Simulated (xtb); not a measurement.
**C2H5BOS (SMILES B1COCS1) at GFN2-xTB**

Aim: a geometry optimisation of C2H5BOS. 

The calculation is run with xtb 6.7.1 later snapshot.

8 further runs of the same task are left out: 8 set aside as unsound or not needed.

## Step 1: The molecule

C2H5BOS: 10 atoms, total charge 0, spin state singlet. As SMILES, `B1COCS1`. The coordinates come from a GFN2-xTB relaxation. This is one conformer, not always the lowest. The run starts from this shape.

Bond lengths: B1–C2 1.595 Å, C2–O3 1.429 Å, O3–C4 1.371 Å, B1–S5 1.744 Å, C4–S5 1.866 Å, B1–H6 1.161 Å, C2–H7 1.103 Å, C2–H8 1.091 Å, C4–H9 1.101 Å, C4–H10 1.090 Å. Some angles: B1–C2–O3 107.4°, C2–B1–S5 108.7°, C2–O3–C4 110.9°, O3–C4–S5 108.1°, B1–S5–C4 90.7°, B1–C2–H7 110.6°, B1–C2–H8 115.7°, O3–C2–H7 109.8°, O3–C2–H8 106.1°, C2–B1–H6 127.0°.

## Step 2: A structure relaxation at GFN2-xTB

Input file start.xyz:

```xyz
10

B     -1.36790     0.06125    -0.06723
C     -0.22904    -1.02549     0.19236
O      0.97927    -0.52180    -0.38011
C      1.07937     0.83294    -0.19835
S     -0.60947     1.58080    -0.46409
H     -2.51527    -0.09899     0.00125
H     -0.08957    -1.19041     1.27435
H     -0.39536    -2.00346    -0.26235
H      1.36682     1.11708     0.82536
H      1.78115     1.24808    -0.92118
```

Run with:

```
$ xtb start.xyz --opt vtight --chrg 0 --parallel 1 > xtb.out
```

Standard output:

```text
* xtb version 6.7.1
[...]
          :  # basis functions                  31          :
[...]
          :  # electrons                        28          :
[...]
          :  Hamiltonian                  GFN2-xTB          :
[...]
          :  net charge                          0          :
          :  unpaired electrons                  0          :
[...]
   *** convergence criteria satisfied after 12 iterations ***
[...]
   *** GEOMETRY OPTIMIZATION CONVERGED AFTER 4 ITERATIONS ***
[...]
   *** convergence criteria satisfied after 3 iterations ***
[...]
         ::                     SUMMARY                     ::
         :::::::::::::::::::::::::::::::::::::::::::::::::::::
         :: total energy             -15.387771887176 Eh    ::
         :: gradient norm              0.000053459091 Eh/a0 ::
         :: HOMO-LUMO gap              3.986498822865 eV    ::
         ::.................................................::
         :: SCC energy               -15.511097141212 Eh    ::
         :: -> isotropic ES            0.038968622292 Eh    ::
         :: -> anisotropic ES          0.001654398474 Eh    ::
         :: -> anisotropic XC          0.001965756343 Eh    ::
         :: -> dispersion             -0.005915779105 Eh    ::
         :: repulsion energy           0.123325254036 Eh    ::
         :: add. restraining           0.000000000000 Eh    ::
         :: total charge              -0.000000000000 e     ::
         :::::::::::::::::::::::::::::::::::::::::::::::::::::
[...]
        14        2.0000           -0.3971075             -10.8058 (HOMO)
        15                         -0.2506063              -6.8193 (LUMO)
[...]
     #   Z          covCN         q      C6AA      α(0)
     1   5          2.743     0.261    17.495     7.002
     2   6          3.697    -0.002    20.781     6.520
     3   8          1.716    -0.300    18.993     5.884
     4   6          3.717     0.123    18.683     6.175
     5  16          1.935    -0.186   148.928    20.540
     6   1          0.942    -0.077     4.820     3.432
     7   1          0.923     0.034     2.536     2.490
     8   1          0.924     0.053     2.281     2.362
     9   1          0.923     0.033     2.549     2.497
    10   1          0.925     0.061     2.185     2.312
[...]
     #   Z sym  total        # sym  WBO       # sym  WBO       # sym  WBO
 ---------------------------------------------------------------------------
     1   5      3.407 --     5      1.374     2      0.998     6      0.977
     2   6      3.905 --     1      0.998     8      0.963     3      0.956
                             7      0.947
     3   8      2.133 --     4      1.057     2      0.956
     4   6      3.951 --     3      1.057    10      0.970     9      0.963
                             5      0.920
     5  16      2.399 --     1      1.374     4      0.920
     6   1      0.994 --     1      0.977
     7   1      0.999 --     2      0.947
     8   1      0.997 --     2      0.963
     9   1      0.999 --     4      0.963
    10   1      0.996 --     4      0.970
 ---------------------------------------------------------------------------
[...]
molecular dipole:
                 x           y           z       tot (Debye)
 q only:       -0.152      -0.080       0.296
   full:        0.087      -0.379       0.476       1.563
molecular quadrupole (traceless):
[...]
          | TOTAL ENERGY              -15.387771887176 Eh   |
          | GRADIENT NORM               0.000053459091 Eh/α |
          | HOMO-LUMO GAP               3.986498822865 eV   |
           -------------------------------------------------
[...]
```

Standard error:

```text
normal termination of xtb
```

Wall time 0.058 s (1 thread of Arm Neoverse N1, shared host).

The path in brief:

```
step  energy from the first frame kept (eV)
   0                                 0.0000
   1                                 0.0000
   2                                 0.0000
   3                                 0.0000
```

After the run. Bond lengths: B1–C2 1.595 Å, C2–O3 1.429 Å, O3–C4 1.371 Å, B1–S5 1.744 Å, C4–S5 1.866 Å, B1–H6 1.160 Å, C2–H7 1.104 Å, C2–H8 1.091 Å, C4–H9 1.100 Å, C4–H10 1.090 Å. Some angles: B1–C2–O3 107.4°, C2–B1–S5 108.7°, C2–O3–C4 110.9°, O3–C4–S5 108.1°, B1–S5–C4 90.7°, B1–C2–H7 110.6°, B1–C2–H8 115.8°, O3–C2–H7 109.8°, O3–C2–H8 106.1°, C2–B1–H6 127.0°.

## Step 3: Results

At GFN2-xTB:

| quantity | value |
| --- | --- |
| total energy at the end | -15.38777 Eh |
| dipole moment | 1.56 D |
| HOMO energy | -10.81 eV |
| LUMO energy | -6.82 eV |
| HOMO–LUMO gap | 3.99 eV |
| dispersion energy | -15.53 kJ/mol |
| mean polarisability (D4 model) | 59.2 bohr³ |

What this shows: At the final geometry: Bond lengths: B1–C2 1.595 Å, C2–O3 1.429 Å, O3–C4 1.371 Å, B1–S5 1.744 Å, C4–S5 1.866 Å, B1–H6 1.160 Å, C2–H7 1.104 Å, C2–H8 1.091 Å, C4–H9 1.100 Å, C4–H10 1.090 Å. Some angles: B1–C2–O3 107.4°, C2–B1–S5 108.7°, C2–O3–C4 110.9°, O3–C4–S5 108.1°, B1–S5–C4 90.7°, B1–C2–H7 110.6°, B1–C2–H8 115.8°, O3–C2–H7 109.8°, O3–C2–H8 106.1°, C2–B1–H6 127.0°. The optimisation took 4 steps and changed the energy by -0.000 eV.
